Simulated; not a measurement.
**PdC3: one candidate structure**

Where does PdC3 go from the start given, Cu3Au (L1_2) type (Pm-3m, No. 221)?

Program: an electronic-structure code. Level of theory: DFT PBE, scalar-relativistic, plane waves, PAW. These are calculated values, not measurements.

### Step 1. The structure to begin with

The structure is cubic, space group Pm-3m (No. 221). The conventional cell has a = 3.306 Å, b = 3.306 Å, c = 3.306 Å, α = 90.00°, β = 90.00°, γ = 90.00°. Pd (site symmetry m-3m) has 12 C at 2.34 Å as nearest neighbours. C (site symmetry 4/mmm) has 4 Pd at 2.34 Å and 8 C at 2.34 Å as nearest neighbours.

As a file:

```xyz
4
Lattice="3.3056 0.0000 0.0000 0.0000 3.3056 0.0000 0.0000 0.0000 3.3056" Properties=species:S:1:pos:R:3 pbc="T T T"
Pd    0.0000    0.0000    0.0000
C     0.0000    1.6528    1.6528
C     1.6528    0.0000    1.6528
C     1.6528    1.6528    0.0000
```

### Step 2. A first look at the start

input.yaml

```yaml
crystal:
  lattice:
    - [3.3055874581, 0.0, 0.0]
    - [0.0, 3.3055874581, 0.0]
    - [0.0, 0.0, 3.3055874581]
  atoms:
    - { symbol: Pd, position: [0.0, 0.0, 0.0] }
    - { symbol: C, position: [0.0, 0.5, 0.5] }
    - { symbol: C, position: [0.5, 0.0, 0.5] }
    - { symbol: C, position: [0.5, 0.5, 0.0] }
basis:
  ecutwfc: 420
kpoints:
  mp_grid: { grid: [6, 6, 6] }
hamiltonian:
  xc: pbe
scf:
  occupations: { method: gaussian, width: 0.1 }
  lower_state_search: "off"
output:
  forces: true
  stress: true
  eigenvalues: true
```

Command:

```console
$ dft run input.yaml --threads 1 --pin off --max-ram 2560MiB --backend cpu --events-out ev --progress --plain --runs-dir out
```

Log, cut to the lines that bear on the results:

```text
Warning: RAYON_NUM_THREADS=1 ignored (pool sized by the plan → 1); use --threads N
[...]
Pseudopotentials: kind: paw
Pseudopotential: Pd, paw, valence charge 18, recommended cutoff 420 eV (normal), Pd.paw
Pseudopotential: C, paw, valence charge 4, recommended cutoff 420 eV (normal), C.paw
Functional definition: PBE
[...]
Crystal: 4 atoms, lattice volume = 36.120 Å³
Basis set: ecut = 420 eV, 739 PW (Γ), exchange–correlation on 48×48×48 points (8 copies of the dense FFT grid, shifted against one another)
Bands: 19, of which v1, the nominal top of the filled ones, is band 15 counted from 1 (14 counted from 0)
Symmetry: 48 space group operations
Space group: Pm-3m (ITA 221), of the structure as read, at distance tolerance 3.3e-5 Å
k-points: 20 of 216
[...]
SCF iter   1: F=—  HF=-7712.633116 eV  |F-HF|=—  |Δ(HF+E_count)|=         —  Δρ=1.85e-2  dr2=1.88e-1  ethr=1.77e-3  ⟨swp⟩=5.5  Hψ=1631  notcnv=0
[...]
SCF iter   7: F=-7712.607247 eV  HF=-7712.607247 eV  |F-HF|=2.87e-9  |Δ(HF+E_count)|=   4.90e-8  Δρ=7.09e-6  dr2=7.50e-9  ethr=3.33e-10  ⟨swp⟩=4.0  Hψ=1201  notcnv=0
[...]
SCF converged after 7 iterations
Free energy (F): -7712.607247 eV
[...]
E sigma→0 (E₀):  -7712.600635 eV
Entropy (-TS):   -0.013225 eV (-3.306 meV/atom)
Fermi energy:    14.643790 eV
[...]
--- Forces (eV/Å), atoms counted from 1 ---
  atom   1  Pd    -0.00000000     0.00000000     0.00000000
  atom   2  C      0.00000000    -0.00000000    -0.00000000
  atom   3  C      0.00000000     0.00000000     0.00000000
  atom   4  C      0.00000000     0.00000000    -0.00000000
[...]
--- Stress (GPa, compression-positive) ---
       10.367892       0.000000       0.000000
       -0.000000      10.367892       0.000000
        0.000000       0.000000      10.367892
  P = ⅓ Tr σ = 10.3679 GPa (103.679 kbar)
--- Band table (eV; the first three rows and the last of 20) ---
  k-point 0: bands = ["-70.7358", "-36.4646", "-36.4646", "-36.4646", "-1.2698", "6.4992", "6.4992", "9.9565", "9.9565", "9.9565", "11.3371", "11.3371", "11.3371", "13.2898", "13.2898", "15.7814", "15.7814", "15.7814", "19.1000"]
[...]
```

It took 0.53 s on 1 thread of Intel Xeon 6975P-C (Granite Rapids), shared host; peak memory 0.32 GiB.

The probe gives pressure 10.4 GPa, largest force 0.00 eV/Å, gap on this mesh none (metal). With stress or forces this large, a rough relaxation on a coarse mesh goes ahead of the careful one.

### Step 3. Rough relaxation on the coarse mesh

input.yaml: that of step 2 with these lines changed.

```diff
@@ -23 +23,6 @@
   eigenvalues: true
+relax:
+  adjacent_minimum: "off"
+  f_tol: 0.04
+  max_steps: 70
+  cell: { stress_tol: 0.4 }
```

Command:

```console
$ dft run input.yaml --threads 1 --pin off --max-ram 2560MiB --backend cpu --events-out ev --progress --plain --runs-dir out
```

Log:

```text
Warning: RAYON_NUM_THREADS=1 ignored (pool sized by the plan → 1); use --threads N
Engine: dft, x86_64-unknown-linux-gnu
[... 4 set-up lines as earlier in the session ...]
  parameter kappa = 0.804
  parameter beta = 0.06672455060314922
  exchange = pbe_x(kappa = kappa, mu = beta*pi^2/3)
  correlation = pbe_c(beta = beta)
Crystal: 4 atoms, lattice volume = 36.120 Å³
Basis set: ecut = 420 eV, 739 PW (Γ), exchange–correlation on 48×48×48 points (8 copies of the dense FFT grid, shifted against one another)
Bands: 19, of which v1, the nominal top of the filled ones, is band 15 counted from 1 (14 counted from 0)
[... 2 set-up lines as earlier in the session ...]
k-points: 20 of 216
Non-local potential: Pd, projectors of the file, l = 0: 2, l = 1: 2, l = 2: 2, l = 3: 1
Non-local potential: C, projectors of the file, l = 0: 2, l = 1: 2, l = 2: 1
PAW form: soft (Blöchl's): semilocal exchange-correlation on the pseudo side does not see the compensation charge
PAW one-centre angular grid: Pd, 590 points (default); XC on 64 Gauss nodes
PAW one-centre angular grid: C, 110 points (default); XC on 64 Gauss nodes
Initial density: superposition of atomic densities (neutral atoms: chi_scale 0, normalization atom), corrected by the library's trained network
Initial wavefunctions: pseudopotential atomic-orbital guess
Functional: x = pbe(κ = 0.804, μ = 0.2195149727645171), c = pbe(β = 0.06672455060314922)
SCF iter   1: F=—  HF=-7712.633116 eV  |F-HF|=—  |Δ(HF+E_count)|=         —  Δρ=1.85e-2  dr2=1.88e-1  ethr=1.77e-3  ⟨swp⟩=5.5  Hψ=1631  notcnv=0
preconditioner: auto → none  [metal: Δε(μ)=0.019 eV  Ē_g=7.781 eV  σ=0.100 eV  W_gap=0.11  n_scr=6 (ndim 8)  ℏωp=29.0 eV  f_vac=0.000  D(μ)=2.11/eV (n_scr^D=18)  sad-step TF]
SCF iter   2: F=—  HF=-7712.620214 eV  |F-HF|=—  |Δ(HF+E_count)|=   1.29e-2  Δρ=1.19e-2  dr2=8.96e-2  ethr=6.25e-4  ⟨swp⟩=1.0  Hψ=540  notcnv=0
SCF iter   3: F=—  HF=-7712.607378 eV  |F-HF|=—  |Δ(HF+E_count)|=   1.28e-2  Δρ=1.79e-3  dr2=5.29e-4  ethr=2.99e-4  ⟨swp⟩=1.3  Hψ=399  notcnv=0
SCF iter   4: F=—  HF=-7712.607228 eV  |F-HF|=—  |Δ(HF+E_count)|=   1.50e-4  Δρ=5.83e-4  dr2=5.07e-5  ethr=1.76e-6  ⟨swp⟩=2.0  Hψ=623  notcnv=0
SCF iter   5: F=—  HF=-7712.607248 eV  |F-HF|=—  |Δ(HF+E_count)|=   2.00e-5  Δρ=1.97e-4  dr2=4.83e-6  ethr=1.69e-7  ⟨swp⟩=1.1  Hψ=397  notcnv=0
SCF iter   6: F=—  HF=-7712.607247 eV  |F-HF|=—  |Δ(HF+E_count)|=   5.27e-7  Δρ=3.58e-5  dr2=4.24e-7  ethr=1.61e-8  ⟨swp⟩=2.0  Hψ=643  notcnv=0
SCF iter   7: F=-7712.607247 eV  HF=-7712.607247 eV  |F-HF|=2.87e-9  |Δ(HF+E_count)|=   4.90e-8  Δρ=7.09e-6  dr2=7.50e-9  ethr=3.33e-10  ⟨swp⟩=4.0  Hψ=1201  notcnv=0
SCF 1 converged in 7 iterations: F = -7712.607247 eV  dr2 = 7.50e-9
relax step   1: F+E_penalty+E_count = -7712.60724734 eV  Δ(F+E_penalty+E_count) = +0.000e0 eV  max|allowed force component| = 5.251e-30 eV/Å  Δτ_max = 0.0000 Å  P = +10.368 GPa  Ω = 36.120 Å³  (7 SCF iters, dr2 threshold 1.00e-7 eV, accepted)
Crystal: 4 atoms, lattice volume = 37.781 Å³
Initial density: handed on by an earlier stage of this run
Initial wavefunctions: those handed on with the density
iter 1 solved again at ethr=5.04e-4 eV; its pass at ethr=3.10e-3 eV (dr2=1.51e-1 eV) is discarded
SCF iter   1: F=—  HF=-7712.685400 eV  |F-HF|=—  |Δ(HF+E_count)|=         —  Δρ=1.52e-2  dr2=1.52e-1  ethr=5.04e-4  ⟨swp⟩=1.0  Hψ=2243  notcnv=0
preconditioner: auto → none  [metal: Δε(μ)=0.067 eV  Ē_g=7.494 eV  σ=0.100 eV  W_gap=0.36  n_scr=6 (ndim 8)  ℏωp=28.3 eV  f_vac=0.000  D(μ)=1.98/eV (n_scr^D=18)]
SCF iter   2: F=—  HF=-7712.664158 eV  |F-HF|=—  |Δ(HF+E_count)|=   2.12e-2  Δρ=4.13e-3  dr2=1.17e-2  ethr=5.04e-4  ⟨swp⟩=1.4  Hψ=406  notcnv=0
SCF iter   3: F=—  HF=-7712.661930 eV  |F-HF|=—  |Δ(HF+E_count)|=   2.23e-3  Δρ=7.60e-4  dr2=2.52e-4  ethr=3.91e-5  ⟨swp⟩=2.1  Hψ=574  notcnv=0
SCF iter   4: F=—  HF=-7712.661967 eV  |F-HF|=—  |Δ(HF+E_count)|=   3.78e-5  Δρ=2.42e-4  dr2=7.01e-6  ethr=8.40e-7  ⟨swp⟩=1.6  Hψ=448  notcnv=0
SCF iter   5: F=—  HF=-7712.661969 eV  |F-HF|=—  |Δ(HF+E_count)|=   1.90e-6  Δρ=3.91e-5  dr2=8.15e-7  ethr=2.34e-8  ⟨swp⟩=2.5  Hψ=692  notcnv=0
SCF iter   6: F=-7712.661969 eV  HF=-7712.661969 eV  |F-HF|=3.94e-8  |Δ(HF+E_count)|=   4.00e-8  Δρ=9.40e-6  dr2=4.46e-8  ethr=1.33e-9  ⟨swp⟩=3.8  Hψ=1170  notcnv=0
SCF 2 converged in 6 iterations: F = -7712.661969 eV  dr2 = 4.46e-8
relax step   2: F+E_penalty+E_count = -7712.66196915 eV  Δ(F+E_penalty+E_count) = -5.472e-2 eV  max|allowed force component| = 4.865e-30 eV/Å  Δτ_max = 0.0000 Å  P = +1.256 GPa  Ω = 37.781 Å³  energy of the carried Pulay correction = -3.639e-3 eV  (6 SCF iters, dr2 threshold 4.00e-7 eV, accepted)
Crystal: 4 atoms, lattice volume = 38.022 Å³
iter 1 solved again at ethr=9.84e-6 eV; its pass at ethr=3.10e-3 eV (dr2=2.95e-3 eV) is discarded
SCF iter   1: F=—  HF=-7712.662838 eV  |F-HF|=—  |Δ(HF+E_count)|=         —  Δρ=2.16e-3  dr2=3.10e-3  ethr=9.84e-6  ⟨swp⟩=1.0  Hψ=1808  notcnv=0
preconditioner: auto → none  [metal: Δε(μ)=0.049 eV  Ē_g=7.393 eV  σ=0.100 eV  W_gap=0.27  n_scr=6 (ndim 8)  ℏωp=28.2 eV  f_vac=0.000  D(μ)=2.60/eV (n_scr^D=26)]
SCF iter   2: F=—  HF=-7712.662460 eV  |F-HF|=—  |Δ(HF+E_count)|=   3.77e-4  Δρ=6.75e-4  dr2=3.26e-4  ethr=9.84e-6  ⟨swp⟩=1.1  Hψ=381  notcnv=0
SCF iter   3: F=—  HF=-7712.662472 eV  |F-HF|=—  |Δ(HF+E_count)|=   1.16e-5  Δρ=1.38e-4  dr2=1.01e-5  ethr=1.09e-6  ⟨swp⟩=1.2  Hψ=384  notcnv=0
iter 4 did not close the SCF: its close was put off for the readings that it lacked (scf_convergence_deferred on its scf_iter line)
SCF iter   4: F=-7712.662471 eV  HF=-7712.662471 eV  |F-HF|=3.40e-8  |Δ(HF+E_count)|=   9.13e-7  Δρ=3.24e-5  dr2=1.02e-7  ethr=3.37e-8  ⟨swp⟩=2.0  Hψ=506  notcnv=0
iter 5 did not close the SCF: its close was put off for the readings that it lacked (scf_convergence_deferred on its scf_iter line)
SCF iter   5: F=-7712.662471 eV  HF=-7712.662471 eV  |F-HF|=7.66e-10  |Δ(HF+E_count)|=   4.72e-8  Δρ=2.92e-6  dr2=1.05e-9  ethr=3.42e-10  ⟨swp⟩=2.8  Hψ=709  notcnv=0
SCF iter   6: F=-7712.662471 eV  HF=-7712.662471 eV  |F-HF|=5.46e-11  |Δ(HF+E_count)|=  8.57e-10  Δρ=6.44e-7  dr2=3.80e-11  ethr=3.48e-12  ⟨swp⟩=1.0  Hψ=1057  notcnv=0
SCF 3 converged in 6 iterations: F = -7712.662471 eV  dr2 = 3.80e-11
relax step   3: F+E_penalty+E_count = -7712.66247116 eV  Δ(F+E_penalty+E_count) = -5.020e-4 eV  max|allowed force component| = 2.202e-30 eV/Å  Δτ_max = 0.0000 Å  P = +0.100 GPa  Ω = 38.022 Å³  energy of the carried Pulay correction = -4.153e-3 eV  (6 SCF iters, dr2 threshold 4.00e-7 eV, accepted)
Initial wavefunctions: pseudopotential atomic-orbital guess (no wavefunctions were taken with the density)
iter 1 solved again at ethr=1.02e-7 eV; its pass at ethr=3.10e-3 eV (dr2=3.06e-5 eV) is discarded
SCF iter   1: F=—  HF=-7712.667243 eV  |F-HF|=—  |Δ(HF+E_count)|=         —  Δρ=3.33e-4  dr2=5.17e-6  ethr=1.02e-7  ⟨swp⟩=3.0  Hψ=2631  notcnv=0
preconditioner: auto → none  [metal: Δε(μ)=0.043 eV  Ē_g=7.383 eV  σ=0.100 eV  W_gap=0.24  n_scr=6 (ndim 8)  ℏωp=28.2 eV  f_vac=0.000  D(μ)=2.76/eV (n_scr^D=26)]
SCF iter   2: F=—  HF=-7712.667363 eV  |F-HF|=—  |Δ(HF+E_count)|=   1.21e-4  Δρ=1.63e-4  dr2=7.85e-7  ethr=1.72e-8  ⟨swp⟩=2.0  Hψ=603  notcnv=0
SCF iter   3: F=—  HF=-7712.667384 eV  |F-HF|=—  |Δ(HF+E_count)|=   2.03e-5  Δρ=2.03e-5  dr2=1.72e-8  ethr=2.62e-9  ⟨swp⟩=2.0  Hψ=598  notcnv=0
SCF iter   4: F=—  HF=-7712.667384 eV  |F-HF|=—  |Δ(HF+E_count)|=   2.53e-7  Δρ=3.55e-6  dr2=3.37e-9  ethr=5.75e-11  ⟨swp⟩=2.0  Hψ=660  notcnv=0
iter 5 did not close the SCF: its close was put off for the readings that it lacked (scf_convergence_deferred on its scf_iter line)
SCF iter   5: F=-7712.667384 eV  HF=-7712.667384 eV  |F-HF|=2.27e-11  |Δ(HF+E_count)|=  5.14e-10  Δρ=2.88e-7  dr2=1.18e-11  ethr=1.12e-11  ⟨swp⟩=2.8  Hψ=674  notcnv=0
SCF iter   6: F=-7712.667384 eV  HF=-7712.667384 eV  |F-HF|=1.82e-12  |Δ(HF+E_count)|=  3.18e-11  Δρ=4.77e-8  dr2=2.87e-13  ethr=1.00e-12  ⟨swp⟩=1.1  Hψ=841  notcnv=0
SCF 4 converged in 6 iterations: F = -7712.667384 eV  dr2 = 2.87e-13
relax step   4: F+E_penalty+E_count = -7712.66738383 eV  Δ(F+E_penalty+E_count) = -4.913e-3 eV  max|allowed force component| = 2.005e-30 eV/Å  Δτ_max = 0.0000 Å  P = +0.250 GPa  Ω = 38.022 Å³  stress off target by 2.50e-1 GPa  SCF on the basis re-selected at this cell (its energy is not comparable with the rows above)  (6 SCF iters)
basis re-selected at this cell: Δ(F+E_penalty+E_count) = -4.913e-3 eV, ΔP = +0.150 GPa vs the last step (what re-selecting the basis moved, of the pressure what is left beyond the Pulay correction that the steps carried, after the strain that the cell walked since its last selection, with what the two solves' SCF thresholds leave and, on support functions, any second-order correction that the steps lacked; it is no measure of the basis error at this ecutwfc). This SCF's stress stands 2.50e-1 GPa from its target on what of the cell is left free (relax.cell.stress_tol is 4.00e-1 GPa) and its largest allowed force component is 2.01e-30 eV/Å (relax.f_tol is 4.00e-2 eV/Å): within both
SCF converged after 6 iterations
Free energy (F): -7712.667384 eV
Harris-Foulkes:  -7712.667384 eV  (|F-HF|=1.82e-12)
Internal energy: -7712.653594 eV  (E = F + TS)
E sigma→0 (E₀):  -7712.660489 eV
Entropy (-TS):   -0.013790 eV (-3.448 meV/atom)
Fermi energy:    13.581694 eV
--- Per-component energies (eV) ---
  E_band       = -183.348854
  E_kinetic    = 741.891453
  E_local      = -2478.238356  (includes V_loc(G=0)·N_el)
  E_nonlocal   = 304.126745
  E_hartree    = 985.194405
  E_xc         = -305.659631
  E_vxc        = -380.795824  (∫ρ·V_xc dr)
  E_paw        = -4041.514627  (= ΣΔE_a)
  E_vpaw       = -340.721940  (= ΣTr[D̂ρ^β])
  E_aug_tail   = 0.000238  (compensation charges beyond the density's cutoff)
  E_ewald      = -2918.453821
  E_smearing   = -0.013790  (= −TS)
  E_closure    = 0.000000  (closes the sum)
  Σ components = -7712.667384   (vs F -7712.667384, Δ=0.00e0)
--- Forces (eV/Å), atoms counted from 1 ---
  atom   1  Pd     0.00000000    -0.00000000     0.00000000
  atom   2  C      0.00000000     0.00000000     0.00000000
  atom   3  C      0.00000000    -0.00000000    -0.00000000
  atom   4  C      0.00000000     0.00000000    -0.00000000
  max |Σ_I F_I| component: 3.68e-30 eV/Å
--- Stress (GPa, compression-positive) ---
        0.249993      -0.000000       0.000000
       -0.000000       0.249993      -0.000000
        0.000000      -0.000000       0.249993
  P = ⅓ Tr σ = 0.2500 GPa (2.500 kbar)
--- Band table (eV; the first three rows and the last of 20) ---
  k-point 0: bands = ["-71.5637", "-37.2871", "-37.2871", "-37.2871", "-1.7644", "5.6990", "5.6990", "9.2158", "9.2158", "9.2158", "10.5289", "10.5289", "10.5289", "12.1412", "12.1412", "14.7749", "14.7749", "14.7749", "17.8569"]
  k-point 1: bands = ["-71.5635", "-37.2932", "-37.2865", "-37.2865", "-1.4488", "4.7715", "5.9462", "8.7528", "8.7528", "9.5904", "10.5483", "11.0289", "11.0289", "11.1052", "12.5390", "15.0311", "15.0311", "15.5560", "17.2734"]
  k-point 2: bands = ["-71.5630", "-37.3053", "-37.2854", "-37.2854", "-0.5426", "2.9388", "6.6740", "8.1579", "8.1579", "9.4196", "10.4334", "10.5876", "11.9424", "11.9424", "13.2306", "14.7856", "14.7856", "15.8654", "16.4825"]
  k-point 19: bands = ["-71.5607", "-37.3064", "-37.3064", "-37.3064", "3.3268", "3.3268", "3.3268", "6.9238", "8.1727", "8.1727", "8.1727", "11.1888", "11.1888", "12.6461", "12.6461", "12.6461", "17.4972", "17.9363", "17.9363"]
--- Relaxed structure (3 steps of the walk, 3 accepted, 1 SCFs on fresh bases) ---
  F+E_penalty+E_count = -7712.66738383 eV   max|allowed force component| = 2.005e-30 eV/Å   (the final SCF, on the basis selected at the relaxed cell)
  cell:  # Å, volume = 38.0223 Å³
    - [3.3626332335172986, 7.302484372468269e-34, 7.0617431294198645e-34]
    - [6.66050772433919e-34, 3.3626332335172986, 0.0]
    - [5.777789833161707e-34, 0.0, 3.3626332335172986]
  atoms:
    - { symbol: Pd, position: [-1.8207145182223498e-36, -3.0345241970465934e-37, 3.337976616737151e-36] }
    - { symbol: C, position: [-1.8207145182051045e-36, 0.49999999999999994, 0.49999999999999994] }
    - { symbol: C, position: [0.49999999999999994, 3.03452419702964e-37, 0.49999999999999994] }
    - { symbol: C, position: [0.49999999999999994, 0.49999999999999994, -2.124166937925046e-36] }
```

It took 2.2 s on 1 thread of Intel Xeon 6975P-C (Granite Rapids), shared host; peak memory 0.34 GiB.

Relaxation path:

```
step  E - E(step 1) (eV/cell)  largest force component (eV/Å)  pressure (GPa)  volume (Å³)
   1                   0.0000                          0.0000           10.37        36.12
   2                  -0.0547                          0.0000            1.26        37.78
   3                  -0.0552                          0.0000            0.10        38.02
   4                  -0.0601                          0.0000            0.25        38.02
```

Step 1 is the start. Step 4 repeats the geometry before it on a plane-wave basis chosen anew for that cell, so its energy need not be comparable with the rows above.

|  | before | after | change |
| --- | --- | --- | --- |
| a (Å) | 3.306 | 3.363 | +1.7 % |
| b (Å) | 3.306 | 3.363 | +1.7 % |
| c (Å) | 3.306 | 3.363 | +1.7 % |
| volume (Å³/atom) | 9.03 | 9.51 | +5.3 % |
| shortest distance (Å) | 2.337 | 2.378 | +1.7 % |
| space group (0.01 Å) | Pm-3m | Pm-3m | same |

Forces and stress were held to the start's 48 operations: a distortion of lower symmetry was not tested.

[end of part 1 of 2]
